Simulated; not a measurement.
# LaSiO: what a guessed cell relaxes into

Aim: relax a trial structure of LaSiO and see where it ends.

Program: an electronic-structure code. Level of theory: DFT PBE, scalar-relativistic, plane waves, PAW. These are calculated values, not measurements.

### 1 The starting structure

Symmetry: P-6m2, No. 187, hexagonal system. Conventional cell: a = 4.022 Å, b = 4.022 Å, c = 4.880 Å, α = 90.00°, β = 90.00°, γ = 120.00°. Around La (site symmetry -6m2) lie 6 Si at 3.37 Å and 6 O at 3.37 Å. Si (site symmetry -6m2) has 3 O at 2.32 Å and 6 La at 3.37 Å in its first shell of neighbours. O (site symmetry -6m2) is surrounded by 3 Si at 2.32 Å and 6 La at 3.37 Å.

Structure file:

```xyz
3
Lattice="4.0221 0.0000 0.0000 -2.0111 3.4833 0.0000 0.0000 0.0000 4.8795" Properties=species:S:1:pos:R:3 pbc="T T T"
La    0.0000    0.0000    0.0000
Si    0.0000    2.3222    2.4398
O     2.0111    1.1611    2.4398
```

Recipe of the guess: species swapped into a database cell of BaAlSi (P-6m2, No. 187), with La on the Ba sites and O on the Al sites. Its size is a rough estimate.

### 2 A first look at the guess

Input file input.yaml:

```yaml
crystal:
  lattice:
    - [4.02213132, 0.0, 0.0]
    - [-2.01106566, 3.4832679, 0.0]
    - [0.0, 0.0, 4.8795163]
  atoms:
    - { symbol: La, position: [0.0, 0.0, 0.0] }
    - { symbol: Si, position: [0.33333333, 0.66666667, 0.5] }
    - { symbol: O, position: [0.66666667, 0.33333333, 0.5] }
basis:
  ecutwfc: 420
kpoints:
  mp_grid: { grid: [6, 6, 4] }
hamiltonian:
  xc: pbe
scf:
  occupations: { method: gaussian, width: 0.1 }
  lower_state_search: "off"
output:
  forces: true
  stress: true
  eigenvalues: true
```

On the command line:

```bash
> dft run input.yaml --threads 1 --pin off --max-ram 2560MiB --backend cpu --events-out ev --progress --plain --runs-dir out
```

The session goes on with these runs: a loose first relaxation; relaxation on the finer mesh.

**Question.** What will these runs give? Wanted: conventional cell; volume; energy over the elements; gap on the mesh.

**Answer**, as computed:

```
                                                              quantity                                                                       value
                                symmetry at the end (tolerance 0.05 Å)                                                 space group P-6m2 (No. 187)
                                                     conventional cell  a = 3.868 Å, b = 3.868 Å, c = 4.196 Å, α = 90.00°, β = 90.00°, γ = 120.00°
                                                                volume                                                               18.12 Å³/atom
energy over the elements (uncorrected; H, N, O, F and Cl as molecules)                                                               -0.89 eV/atom
                                                       gap on the mesh                                                                none (metal)
```

What this shows: The space group P-6m2 (No. 187) is kept, and the volume per atom shrinks by 20.5 % from the first guess. It lies below the elements, which doesn't yet make it stable: competing phases were not computed in this session. No finished test with a distortion of lower symmetry is shown, so the end may be a saddle point. The runs treat La without spin-orbit coupling. Spin polarisation is off in the runs that give these values; a magnetic solution could lie lower.

Wall-clock times with 3 atoms in the input, where recorded: PBE single point, 5.2 s; PBE cell relaxation (2 runs), 51 s to 3.3 min each. They ran on one thread of Intel Xeon at 2.5 GHz (Skylake/Cascade Lake). Each time covers all that its run computed. The hosts were shared, so the times are rough. The program was a development build.
